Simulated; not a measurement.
# BeNi: one candidate structure

Aim: relax BeNi from this start, CuPt (L1_1) type (R-3m, No. 166), and see where it ends.

Computed with an electronic-structure code (DFT PBE, scalar-relativistic, plane waves, PAW, unless a step's input says otherwise).

### 1 The starting structure

It takes space group R-3m (No. 166, trigonal). The conventional cell has a = 2.313 Å, b = 2.313 Å, c = 11.051 Å, α = 90.00°, β = 90.00°, γ = 120.00°. Around Be (site symmetry -3m) lie 6 Ni at 2.28 Å and 6 Be at 2.31 Å. Around Ni (site symmetry -3m) lie 6 Be at 2.28 Å and 6 Ni at 2.31 Å.

Structure file:

```xyz
2
Lattice="1.1565 0.6677 3.6838 -1.1565 0.6677 3.6838 0.0000 -1.3355 3.6838" Properties=species:S:1:pos:R:3 pbc="T T T"
Be    0.0000    0.0000    0.0000
Ni    0.0000    0.0000    5.5257
```

### 2 A first look at the start

input.yaml

```yaml
crystal:
  lattice:
    - [1.1565361956, 0.6677264838, 3.6837819563]
    - [-1.1565361956, 0.6677264838, 3.6837819563]
    - [0.0, -1.3354529677, 3.6837819563]
  atoms:
    - { symbol: Be, position: [0.0, 0.0, 0.0] }
    - { symbol: Ni, position: [0.5, 0.5, 0.5], spin: 2.0 }
basis:
  ecutwfc: 420
kpoints:
  mp_grid: { grid: [12, 12, 12] }
hamiltonian:
  xc: pbe
scf:
  occupations: { method: gaussian, width: 0.1 }
  lower_state_search: "off"
output:
  forces: true
  stress: true
  eigenvalues: true
  populations: true
magnetization:
  spin_polarized: true
```

On the command line:

```
$ dft run input.yaml --threads 1 --pin off --max-ram 2560MiB --backend cpu --events-out ev --progress --plain --runs-dir out
```

Output (excerpt; [...] marks lines left out):

```text
Warning: RAYON_NUM_THREADS=1 ignored (pool sized by the plan → 1); use --threads N
[...]
Pseudopotentials: kind: paw
Pseudopotential: Be, paw, valence charge 2, recommended cutoff 420 eV (normal), Be.paw
Pseudopotential: Ni, paw, valence charge 18, recommended cutoff 420 eV (normal), Ni.paw
Functional definition: PBE
[...]
Crystal: 2 atoms, lattice volume = 17.069 Å³
Basis set: ecut = 420 eV, 337 PW (Γ), FFT grids on a1−a3, a2−a3, a3, exchange–correlation on 32×32×54 points (8 copies of the dense FFT grid, shifted against one another)
Bands: 15, of which v1, the nominal top of the filled ones, is band 10 counted from 1 (9 counted from 0)
Symmetry: 12 space group operations
Space group: R-3m (ITA 166), of the structure as read, at distance tolerance 2.6e-5 Å
Magnetic group: BNS 166.97 (UNI 1327), of the structure as read, at distance tolerance 2.6e-5 Å
[...]
WARN: the starting moments were not kept: the SCF closed with an absolute magnetisation of 2.0e-6 μB, where they sum to 2 μB in size (1 site). That is at most 0.1 of that sum. Measured as dr2_m measures the in/out step, that magnetisation stands 1.9e-12 eV from none, at or under the [...]
Free energy (F): -5932.731523 eV
[...]
E sigma→0 (E₀):  -5932.728204 eV
Entropy (-TS):   -0.006640 eV (-3.320 meV/atom)
Fermi energy:    15.595099 eV
[...]
--- Forces (eV/Å), atoms counted from 1 ---
  atom   1  Be     0.00000000    -0.00000000     0.00000000
  atom   2  Ni     0.00000000     0.00000000     0.00000000
[...]
--- Stress (GPa, compression-positive) ---
       32.111542       0.000000      -0.000000
        0.000000      32.111542       0.000000
        0.000000       0.000000       4.008463
  P = ⅓ Tr σ = 22.7438 GPa (227.438 kbar)
--- Band table (eV; the first three rows and the last of 378) ---
  k-point 0 ↑: bands = ["-87.9231", "-48.2436", "-48.1575", "-48.1575", "4.9752", "10.9580", "13.1839", "13.2793", "13.2793", "14.7420", "14.7420", "20.6866", "32.3858", "32.3858", "38.9722"]
[...]
--- Löwdin populations: 2 sites ---
  site symbol       q [e]    m [muB]
     0     Be      1.1163    -0.0000
     1     Ni     18.0882     0.0000
  spilling = 0.039775 (of n_electrons = 20.000000)
```

Run time: 5.9 s. Hardware: 1 thread of Intel Xeon 6975P-C (Granite Rapids), shared host; peak memory 0.41 GiB.

Per atom:

```
atom  Löwdin electrons
 Be1              1.12
 Ni2             18.09
```

The Löwdin counts miss 0.80 of the 20 electrons, which the atomic orbitals do not span, so they are no charges.

Read-out: pressure 22.7 GPa, largest force 0.00 eV/Å, gap on this mesh none (metal). With stress or forces this large, a rough relaxation on a coarse mesh goes ahead of the careful one.

### 3 A loose first relaxation

input.yaml: that of step 2 with these lines changed.

```diff
@@ -7,3 +7,3 @@
     - { symbol: Be, position: [0.0, 0.0, 0.0] }
-    - { symbol: Ni, position: [0.5, 0.5, 0.5], spin: 2.0 }
+    - { symbol: Ni, position: [0.5, 0.5, 0.5] }
 basis:
@@ -21,4 +21,6 @@
   eigenvalues: true
-  populations: true
-magnetization:
-  spin_polarized: true
+relax:
+  adjacent_minimum: "off"
+  f_tol: 0.04
+  max_steps: 70
+  cell: { stress_tol: 0.4 }
```

On the command line:

```
$ dft run input.yaml --threads 1 --pin off --max-ram 2560MiB --backend cpu --events-out ev --progress --plain --runs-dir out
```

Output:

```text
Warning: RAYON_NUM_THREADS=1 ignored (pool sized by the plan → 1); use --threads N
basis.fft_grid_basis auto: the FFT boxes are laid along the combinations [[1, 0, -1], [0, 1, -1], [0, 0, 1]] of the cell's own vectors, 2.313, 2.313 and 3.918 Å long. The dense box has 16×16×27 points. Along the cell's own vectors, as sized, it would have 27×27×27, 2.85 times as many. Of the 12 symmetry operations that the crystal satisfies within crystal.symmetry.tolerance (time reversal apart; of a slab, those that keep its plane) the dense box along the cell's own vectors carries 12, and the one as laid loses 8 of those. basis.fft_grid_basis: typed keeps the cell's own vectors: state it where this run's energies or levels are differenced outside the engine with another run's, or held beside a run that keeps those vectors.
Engine: dft, x86_64-unknown-linux-gnu
[... 4 set-up lines as earlier in the session ...]
  parameter kappa = 0.804
  parameter beta = 0.06672455060314922
  exchange = pbe_x(kappa = kappa, mu = beta*pi^2/3)
  correlation = pbe_c(beta = beta)
Crystal: 2 atoms, lattice volume = 17.069 Å³
Basis set: ecut = 420 eV, 337 PW (Γ), FFT grids on a1−a3, a2−a3, a3, exchange–correlation on 32×32×54 points (8 copies of the dense FFT grid, shifted against one another)
Bands: 14, of which v1, the nominal top of the filled ones, is band 10 counted from 1 (9 counted from 0)
[... 2 set-up lines as earlier in the session ...]
k-points: 189 of 1728
Non-local potential: Be, projectors of the file, l = 0: 2, l = 1: 2, l = 2: 1
Non-local potential: Ni, projectors of the file, l = 0: 3, l = 1: 2, l = 2: 3, l = 3: 1
PAW form: soft (Blöchl's): semilocal exchange-correlation on the pseudo side does not see the compensation charge
PAW one-centre angular grid: Be, 110 points (default); XC on 64 Gauss nodes
PAW one-centre angular grid: Ni, 590 points (default); XC on 64 Gauss nodes
Initial density: superposition of atomic densities (neutral atoms: chi_scale 0, normalization atom), corrected by the library's trained network
Initial wavefunctions: pseudopotential atomic-orbital guess
Functional: x = pbe(κ = 0.804, μ = 0.2195149727645171), c = pbe(β = 0.06672455060314922)
SCF iter   1: F=—  HF=-5932.733013 eV  |F-HF|=—  |Δ(HF+E_count)|=         —  Δρ=1.06e-2  dr2=1.56e-2  ethr=1.77e-3  ⟨swp⟩=5.0  Hψ=13419  notcnv=0
preconditioner: auto → none  [metal: Δε(μ)=0.034 eV  Ē_g=10.724 eV  σ=0.100 eV  W_gap=0.18  n_scr=2 (ndim 8)  ℏωp=31.1 eV  f_vac=0.000  D(μ)=1.22/eV (n_scr^D=16)  sad-step TF]
SCF iter   2: F=—  HF=-5932.732301 eV  |F-HF|=—  |Δ(HF+E_count)|=   7.12e-4  Δρ=6.36e-3  dr2=6.33e-3  ethr=7.80e-5  ⟨swp⟩=1.0  Hψ=4161  notcnv=0
SCF iter   3: F=—  HF=-5932.731574 eV  |F-HF|=—  |Δ(HF+E_count)|=   7.28e-4  Δρ=1.15e-3  dr2=1.13e-4  ethr=3.16e-5  ⟨swp⟩=1.0  Hψ=2628  notcnv=0
SCF iter   4: F=—  HF=-5932.731546 eV  |F-HF|=—  |Δ(HF+E_count)|=   2.82e-5  Δρ=1.95e-4  dr2=5.27e-6  ethr=5.66e-7  ⟨swp⟩=2.0  Hψ=3990  notcnv=0
SCF iter   5: F=—  HF=-5932.731523 eV  |F-HF|=—  |Δ(HF+E_count)|=   2.21e-5  Δρ=7.57e-5  dr2=6.92e-7  ethr=2.63e-8  ⟨swp⟩=2.3  Hψ=3892  notcnv=0
SCF iter   6: F=-5932.731523 eV  HF=-5932.731523 eV  |F-HF|=1.47e-8  |Δ(HF+E_count)|=   6.74e-8  Δρ=1.09e-5  dr2=1.38e-8  ethr=5.00e-10  ⟨swp⟩=5.3  Hψ=11456  notcnv=0
SCF 1 converged in 6 iterations: F = -5932.731523 eV  dr2 = 1.38e-8
relax step   1: F+E_penalty+E_count = -5932.73152338 eV  Δ(F+E_penalty+E_count) = +0.000e0 eV  max|allowed force component| = 0.000e0 eV/Å  Δτ_max = 0.0000 Å  P = +22.743 GPa  Ω = 17.069 Å³  (6 SCF iters, dr2 threshold 1.00e-7 eV, accepted)
Crystal: 2 atoms, lattice volume = 17.841 Å³
Initial density: handed on by an earlier stage of this run
Initial wavefunctions: those handed on with the density
iter 1 solved again at ethr=1.23e-4 eV; its pass at ethr=3.10e-3 eV (dr2=2.46e-2 eV) is discarded
SCF iter   1: F=—  HF=-5932.863093 eV  |F-HF|=—  |Δ(HF+E_count)|=         —  Δρ=1.31e-2  dr2=2.55e-2  ethr=1.23e-4  ⟨swp⟩=1.0  Hψ=17817  notcnv=0
preconditioner: auto → none  [metal: Δε(μ)=0.021 eV  Ē_g=10.349 eV  σ=0.100 eV  W_gap=0.12  n_scr=2 (ndim 8)  ℏωp=30.5 eV  f_vac=0.000  D(μ)=0.94/eV (n_scr^D=2)]
SCF iter   2: F=—  HF=-5932.860003 eV  |F-HF|=—  |Δ(HF+E_count)|=   3.09e-3  Δρ=2.78e-3  dr2=1.25e-3  ethr=1.23e-4  ⟨swp⟩=1.0  Hψ=2649  notcnv=0
SCF iter   3: F=—  HF=-5932.859792 eV  |F-HF|=—  |Δ(HF+E_count)|=   2.12e-4  Δρ=6.03e-4  dr2=3.94e-5  ethr=6.26e-6  ⟨swp⟩=1.4  Hψ=2804  notcnv=0
SCF iter   4: F=—  HF=-5932.859759 eV  |F-HF|=—  |Δ(HF+E_count)|=   3.31e-5  Δρ=1.59e-4  dr2=1.67e-6  ethr=1.97e-7  ⟨swp⟩=2.1  Hψ=4267  notcnv=0
iter 5 did not close the SCF: its close was put off for the readings that it lacked (scf_convergence_deferred on its scf_iter line)
SCF iter   5: F=-5932.859758 eV  HF=-5932.859758 eV  |F-HF|=3.33e-8  |Δ(HF+E_count)|=   3.56e-7  Δρ=3.90e-5  dr2=6.94e-8  ethr=8.36e-9  ⟨swp⟩=2.2  Hψ=4056  notcnv=0
SCF iter   6: F=-5932.859758 eV  HF=-5932.859758 eV  |F-HF|=2.94e-9  |Δ(HF+E_count)|=   5.63e-8  Δρ=6.02e-6  dr2=2.73e-9  ethr=3.47e-10  ⟨swp⟩=2.8  Hψ=10286  notcnv=0
SCF 2 converged in 6 iterations: F = -5932.859758 eV  dr2 = 2.73e-9
relax step   2: F+E_penalty+E_count = -5932.85975824 eV  Δ(F+E_penalty+E_count) = -1.282e-1 eV  max|allowed force component| = 2.945e-29 eV/Å  Δτ_max = 0.0000 Å  P = +11.047 GPa  Ω = 17.841 Å³  energy of the carried Pulay correction = -3.564e-4 eV  (6 SCF iters, dr2 threshold 2.00e-7 eV, accepted)
Crystal: 2 atoms, lattice volume = 18.630 Å³
Basis set: ecut = 420 eV, 367 PW (Γ), FFT grids on a1−a3, a2−a3, a3, exchange–correlation on 32×32×54 points (8 copies of the dense FFT grid, shifted against one another)
iter 1 solved again at ethr=9.35e-5 eV; its pass at ethr=3.10e-3 eV (dr2=1.87e-2 eV) is discarded
SCF iter   1: F=—  HF=-5932.919254 eV  |F-HF|=—  |Δ(HF+E_count)|=         —  Δρ=1.20e-2  dr2=2.07e-2  ethr=9.35e-5  ⟨swp⟩=2.1  Hψ=19663  notcnv=0
preconditioner: auto → none  [metal: Δε(μ)=0.005 eV  Ē_g=9.924 eV  σ=0.100 eV  W_gap=0.03  n_scr=2 (ndim 8)  ℏωp=29.8 eV  f_vac=0.000  D(μ)=0.91/eV (n_scr^D=2)]
SCF iter   2: F=—  HF=-5932.916755 eV  |F-HF|=—  |Δ(HF+E_count)|=   2.50e-3  Δρ=3.05e-3  dr2=1.45e-3  ethr=9.35e-5  ⟨swp⟩=1.0  Hψ=2646  notcnv=0
SCF iter   3: F=—  HF=-5932.916580 eV  |F-HF|=—  |Δ(HF+E_count)|=   1.75e-4  Δρ=3.28e-4  dr2=8.10e-6  ethr=7.26e-6  ⟨swp⟩=1.9  Hψ=3180  notcnv=0
SCF iter   4: F=—  HF=-5932.916542 eV  |F-HF|=—  |Δ(HF+E_count)|=   3.79e-5  Δρ=8.36e-5  dr2=3.37e-7  ethr=4.05e-8  ⟨swp⟩=2.2  Hψ=4267  notcnv=0
iter 5 did not close the SCF: its close was put off for the readings that it lacked (scf_convergence_deferred on its scf_iter line)
SCF iter   5: F=-5932.916542 eV  HF=-5932.916542 eV  |F-HF|=5.45e-8  |Δ(HF+E_count)|=   1.31e-7  Δρ=2.43e-5  dr2=5.48e-8  ethr=1.68e-9  ⟨swp⟩=2.2  Hψ=4466  notcnv=0
SCF iter   6: F=-5932.916542 eV  HF=-5932.916542 eV  |F-HF|=1.19e-10  |Δ(HF+E_count)|=   1.25e-8  Δρ=2.69e-6  dr2=4.33e-10  ethr=2.74e-10  ⟨swp⟩=3.2  Hψ=9930  notcnv=0
SCF 3 converged in 6 iterations: F = -5932.916542 eV  dr2 = 4.33e-10
relax step   3: F+E_penalty+E_count = -5932.91654206 eV  Δ(F+E_penalty+E_count) = -5.678e-2 eV  max|allowed force component| = 3.576e-29 eV/Å  Δτ_max = 0.0000 Å  P = +1.674 GPa  Ω = 18.630 Å³  energy of the carried Pulay correction = -7.187e-4 eV  (6 SCF iters, dr2 threshold 2.00e-7 eV, accepted)
Crystal: 2 atoms, lattice volume = 18.688 Å³
Basis set: ecut = 420 eV, 365 PW (Γ), FFT grids on a1−a3, a2−a3, a3, exchange–correlation on 32×32×54 points (8 copies of the dense FFT grid, shifted against one another)
iter 1 solved again at ethr=8.39e-7 eV; its pass at ethr=3.10e-3 eV (dr2=1.68e-4 eV) is discarded
SCF iter   1: F=—  HF=-5932.919948 eV  |F-HF|=—  |Δ(HF+E_count)|=         —  Δρ=1.59e-3  dr2=2.48e-4  ethr=8.39e-7  ⟨swp⟩=2.9  Hψ=19589  notcnv=0
preconditioner: auto → none  [metal: Δε(μ)=0.013 eV  Ē_g=9.865 eV  σ=0.100 eV  W_gap=0.08  n_scr=2 (ndim 8)  ℏωp=29.8 eV  f_vac=0.000  D(μ)=0.99/eV (n_scr^D=8)]
SCF iter   2: F=—  HF=-5932.919912 eV  |F-HF|=—  |Δ(HF+E_count)|=   3.61e-5  Δρ=5.87e-4  dr2=3.11e-5  ethr=8.39e-7  ⟨swp⟩=1.0  Hψ=2646  notcnv=0
SCF iter   3: F=—  HF=-5932.919861 eV  |F-HF|=—  |Δ(HF+E_count)|=   5.10e-5  Δρ=7.15e-5  dr2=2.90e-7  ethr=1.55e-7  ⟨swp⟩=1.7  Hψ=3213  notcnv=0
iter 4 did not close the SCF: its close was put off for the readings that it lacked (scf_convergence_deferred on its scf_iter line)
SCF iter   4: F=-5932.919861 eV  HF=-5932.919861 eV  |F-HF|=2.80e-9  |Δ(HF+E_count)|=   1.12e-7  Δρ=1.10e-5  dr2=8.64e-9  ethr=1.45e-9  ⟨swp⟩=2.2  Hψ=4224  notcnv=0
iter 5 did not close the SCF: its close was put off for the readings that it lacked (scf_convergence_deferred on its scf_iter line)
SCF iter   5: F=-5932.919861 eV  HF=-5932.919861 eV  |F-HF|=2.30e-9  |Δ(HF+E_count)|=   2.65e-9  Δρ=4.82e-6  dr2=2.47e-9  ethr=4.32e-11  ⟨swp⟩=2.0  Hψ=4205  notcnv=0
SCF iter   6: F=-5932.919861 eV  HF=-5932.919861 eV  |F-HF|=1.02e-10  |Δ(HF+E_count)|=  7.31e-10  Δρ=1.13e-6  dr2=1.42e-10  ethr=1.23e-11  ⟨swp⟩=2.1  Hψ=8271  notcnv=0
SCF 4 converged in 6 iterations: F = -5932.919861 eV  dr2 = 1.42e-10
relax step   4: F+E_penalty+E_count = -5932.91986092 eV  Δ(F+E_penalty+E_count) = -3.319e-3 eV  max|allowed force component| = 1.262e-29 eV/Å  Δτ_max = 0.0000 Å  P = +0.968 GPa  Ω = 18.688 Å³  energy of the carried Pulay correction = -7.682e-4 eV  (6 SCF iters, dr2 threshold 2.00e-7 eV, accepted)
Crystal: 2 atoms, lattice volume = 18.791 Å³
iter 1 solved again at ethr=2.12e-6 eV; its pass at ethr=3.10e-3 eV (dr2=4.25e-4 eV) is discarded
SCF iter   1: F=—  HF=-5932.920229 eV  |F-HF|=—  |Δ(HF+E_count)|=         —  Δρ=1.39e-3  dr2=2.79e-4  ethr=2.12e-6  ⟨swp⟩=2.0  Hψ=17095  notcnv=0
preconditioner: auto → none  [metal: Δε(μ)=0.002 eV  Ē_g=9.810 eV  σ=0.100 eV  W_gap=0.01  n_scr=2 (ndim 8)  ℏωp=29.7 eV  f_vac=0.000  D(μ)=1.01/eV (n_scr^D=8)]
SCF iter   2: F=—  HF=-5932.920199 eV  |F-HF|=—  |Δ(HF+E_count)|=   3.00e-5  Δρ=3.59e-4  dr2=2.04e-5  ethr=1.39e-6  ⟨swp⟩=1.0  Hψ=2646  notcnv=0
SCF iter   3: F=—  HF=-5932.920144 eV  |F-HF|=—  |Δ(HF+E_count)|=   5.54e-5  Δρ=2.92e-5  dr2=3.68e-8  ethr=1.02e-7  ⟨swp⟩=2.1  Hψ=3439  notcnv=0
iter 4 did not close the SCF: its close was put off for the readings that it lacked (scf_convergence_deferred on its scf_iter line)
SCF iter   4: F=-5932.920144 eV  HF=-5932.920144 eV  |F-HF|=6.19e-9  |Δ(HF+E_count)|=   5.64e-8  Δρ=9.34e-6  dr2=8.65e-9  ethr=1.84e-10  ⟨swp⟩=2.4  Hψ=4947  notcnv=0
iter 5 did not close the SCF: its close was put off for the readings that it lacked (scf_convergence_deferred on its scf_iter line)
SCF iter   5: F=-5932.920144 eV  HF=-5932.920144 eV  |F-HF|=0.00e0  |Δ(HF+E_count)|=  6.28e-10  Δρ=2.18e-6  dr2=2.59e-10  ethr=4.33e-11  ⟨swp⟩=2.0  Hψ=3720  notcnv=0
SCF iter   6: F=-5932.920144 eV  HF=-5932.920144 eV  |F-HF|=1.00e-11  |Δ(HF+E_count)|=  9.55e-11  Δρ=5.06e-7  dr2=1.05e-11  ethr=1.30e-12  ⟨swp⟩=1.7  Hψ=7936  notcnv=0
SCF 5 converged in 6 iterations: F = -5932.920144 eV  dr2 = 1.05e-11
relax step   5: F+E_penalty+E_count = -5932.92014376 eV  Δ(F+E_penalty+E_count) = -2.828e-4 eV  max|allowed force component| = 2.062e-28 eV/Å  Δτ_max = 0.0000 Å  P = -0.033 GPa  Ω = 18.791 Å³  energy of the carried Pulay correction = -8.091e-4 eV  (6 SCF iters, dr2 threshold 2.00e-7 eV, accepted)
Basis set: ecut = 420 eV, 367 PW (Γ), FFT grids on a1−a3, a2−a3, a3, exchange–correlation on 36×36×54 points (8 copies of the dense FFT grid, shifted against one another)
Initial wavefunctions: pseudopotential atomic-orbital guess (no wavefunctions were taken with the density)
iter 1 solved again at ethr=1.02e-7 eV; its pass at ethr=3.10e-3 eV (dr2=2.04e-5 eV) is discarded
SCF iter   1: F=—  HF=-5932.920843 eV  |F-HF|=—  |Δ(HF+E_count)|=         —  Δρ=1.56e-3  dr2=1.11e-5  ethr=1.02e-7  ⟨swp⟩=3.1  Hψ=20599  notcnv=0
preconditioner: auto → none  [metal: Δε(μ)=0.002 eV  Ē_g=9.804 eV  σ=0.100 eV  W_gap=0.01  n_scr=2 (ndim 8)  ℏωp=29.7 eV  f_vac=0.000  D(μ)=1.01/eV (n_scr^D=8)]
SCF iter   2: F=—  HF=-5932.921404 eV  |F-HF|=—  |Δ(HF+E_count)|=   5.60e-4  Δρ=7.88e-4  dr2=4.06e-6  ethr=5.57e-8  ⟨swp⟩=2.0  Hψ=3725  notcnv=0
SCF iter   3: F=—  HF=-5932.921593 eV  |F-HF|=—  |Δ(HF+E_count)|=   1.90e-4  Δρ=7.92e-5  dr2=4.76e-7  ethr=2.03e-8  ⟨swp⟩=1.2  Hψ=2721  notcnv=0
SCF iter   4: F=—  HF=-5932.921594 eV  |F-HF|=—  |Δ(HF+E_count)|=   7.95e-7  Δρ=1.37e-5  dr2=5.70e-9  ethr=2.38e-9  ⟨swp⟩=2.1  Hψ=3757  notcnv=0
iter 5 did not close the SCF: its close was put off for the readings that it lacked (scf_convergence_deferred on its scf_iter line)
SCF iter   5: F=-5932.921594 eV  HF=-5932.921594 eV  |F-HF|=5.64e-11  |Δ(HF+E_count)|=   5.08e-8  Δρ=1.09e-6  dr2=1.97e-10  ethr=2.85e-11  ⟨swp⟩=2.2  Hψ=3997  notcnv=0
SCF iter   6: F=-5932.921594 eV  HF=-5932.921594 eV  |F-HF|=1.82e-12  |Δ(HF+E_count)|=  1.57e-10  Δρ=2.54e-7  dr2=4.54e-12  ethr=1.00e-12  ⟨swp⟩=2.3  Hψ=8720  notcnv=0
SCF 6 converged in 6 iterations: F = -5932.921594 eV  dr2 = 4.54e-12
relax step   6: F+E_penalty+E_count = -5932.92159433 eV  Δ(F+E_penalty+E_count) = -1.451e-3 eV  max|allowed force component| = 3.997e-28 eV/Å  Δτ_max = 0.0000 Å  P = +0.136 GPa  Ω = 18.791 Å³  stress off target by 2.10e-1 GPa  SCF on the basis re-selected at this cell (its energy is not comparable with the rows above)  (6 SCF iters)
basis re-selected at this cell: Δ(F+E_penalty+E_count) = -1.451e-3 eV, ΔP = +0.169 GPa vs the last step (what re-selecting the basis moved, of the pressure what is left beyond the Pulay correction that the steps carried, after the strain that the cell walked since its last selection, with what the two solves' SCF thresholds leave and, on support functions, any second-order correction that the steps lacked; it is no measure of the basis error at this ecutwfc). The dense FFT grid was sized anew with the basis: this SCF ran on 18×18×27 points, the steps before it on 16×16×27, so part of this shift can come from that change (see relax.cell in the input reference). This SCF's stress stands 2.10e-1 GPa from its target on what of the cell is left free (relax.cell.stress_tol is 4.00e-1 GPa) and its largest allowed force component is 4.00e-28 eV/Å (relax.f_tol is 4.00e-2 eV/Å): within both
SCF converged after 6 iterations
Free energy (F): -5932.921594 eV
Harris-Foulkes:  -5932.921594 eV  (|F-HF|=1.82e-12)
Internal energy: -5932.916537 eV  (E = F + TS)
E sigma→0 (E₀):  -5932.919066 eV
Entropy (-TS):   -0.005057 eV (-2.529 meV/atom)
Fermi energy:    13.804387 eV
--- Per-component energies (eV) ---
  E_band       = -346.042410
  E_kinetic    = 304.033725
  E_local      = -4445.546525  (includes V_loc(G=0)·N_el)
  E_nonlocal   = 638.874466
  E_hartree    = 1906.814474
  E_xc         = -105.091010
  E_vxc        = -130.875146  (∫ρ·V_xc dr)
  E_paw        = -1688.904447  (= ΣΔE_a)
  E_vpaw       = -526.158589  (= ΣTr[D̂ρ^β])
  E_aug_tail   = 0.000559  (compensation charges beyond the density's cutoff)
  E_ewald      = -2543.097778
  E_smearing   = -0.005057  (= −TS)
  E_closure    = 0.000000  (closes the sum)
  Σ components = -5932.921594   (vs F -5932.921594, Δ=0.00e0)
--- Forces (eV/Å), atoms counted from 1 ---
  atom   1  Be     0.00000000     0.00000000     0.00000000
  atom   2  Ni     0.00000000    -0.00000000     0.00000000
  max |Σ_I F_I| component: 8.16e-28 eV/Å
--- Stress (GPa, compression-positive) ---
        0.210451      -0.000000       0.000000
       -0.000000       0.210451       0.000000
        0.000000       0.000000      -0.013465
  P = ⅓ Tr σ = 0.1358 GPa (1.358 kbar)
--- Band table (eV; the first three rows and the last of 189) ---
  k-point 0: bands = ["-89.4674", "-49.8569", "-49.7609", "-49.7609", "3.8645", "9.9842", "11.8433", "11.8433", "12.6034", "12.8699", "12.8699", "19.7846", "28.2570", "28.2570"]
  k-point 1: bands = ["-89.4656", "-49.8552", "-49.7739", "-49.7641", "4.0820", "10.0882", "11.7039", "11.9500", "11.9697", "12.8351", "13.7175", "19.8574", "27.4891", "27.8662"]
  k-point 2: bands = ["-89.4607", "-49.8505", "-49.8095", "-49.7728", "4.7193", "10.3217", "11.2670", "11.6096", "12.2497", "12.7407", "14.8131", "20.0425", "25.4720", "27.0075"]
  k-point 188: bands = ["-89.4674", "-49.8577", "-49.7609", "-49.7609", "6.1836", "6.6351", "11.3040", "11.8179", "11.8179", "12.8820", "12.8820", "28.6612", "28.7029", "28.7029"]
--- Relaxed structure (5 steps of the walk, 5 accepted, 1 SCFs on fresh bases) ---
  F+E_penalty+E_count = -5932.92159433 eV   max|allowed force component| = 3.997e-28 eV/Å   (the final SCF, on the basis selected at the relaxed cell)
  cell:  # Å, volume = 18.7913 Å³
    - [1.228897539714239, 0.7095043253442335, 3.591988504934222]
    - [-1.228897539714239, 0.7095043253442335, 3.591988504934222]
    - [-1.9633975985437695e-34, -1.419008650737221, 3.5919885049245925]
  atoms:
    - { symbol: Be, position: [-1.0456264606636388e-34, -1.0456264606636388e-34, -1.0456264606244898e-34] }
    - { symbol: Ni, position: [0.5000000000000001, 0.5000000000000001, 0.5000000000000001] }
```

Wall time 9.8 s (1 thread of Intel Xeon 6975P-C (Granite Rapids), shared host); peak memory 0.44 GiB.

Step by step:

| step | energy from step 1 (eV/cell) | largest force component (eV/Å) | pressure (GPa) | volume (Å³) |
| --- | --- | --- | --- | --- |
| 1 | 0.0000 | 0.0000 | 22.74 | 17.07 |
| 2 | -0.1282 | 0.0000 | 11.05 | 17.84 |
| 3 | -0.1850 | 0.0000 | 1.67 | 18.63 |
| 4 | -0.1883 | 0.0000 | 0.97 | 18.69 |
| 5 | -0.1886 | 0.0000 | -0.03 | 18.79 |
| 6 | -0.1901 | 0.0000 | 0.14 | 18.79 |

Step 1 is the start. Step 6 repeats the geometry before it on a plane-wave basis chosen anew for that cell, so its energy need not be comparable with the rows above.

Lengths and angles in the start's conventional setting:

|  | before | after | change |
| --- | --- | --- | --- |
| a (Å) | 2.313 | 2.458 | +6.3 % |
| b (Å) | 2.313 | 2.458 | +6.3 % |
| c (Å) | 11.051 | 10.776 | -2.5 % |
| volume (Å³/atom) | 8.53 | 9.40 | +10.1 % |
| shortest distance (Å) | 2.275 | 2.289 | +0.6 % |
| space group (0.01 Å) | R-3m | R-3m | same |

The run keeps the 12 symmetry operations of the start, so it could not have lowered the symmetry.

(Continued in part 2 of 2.)
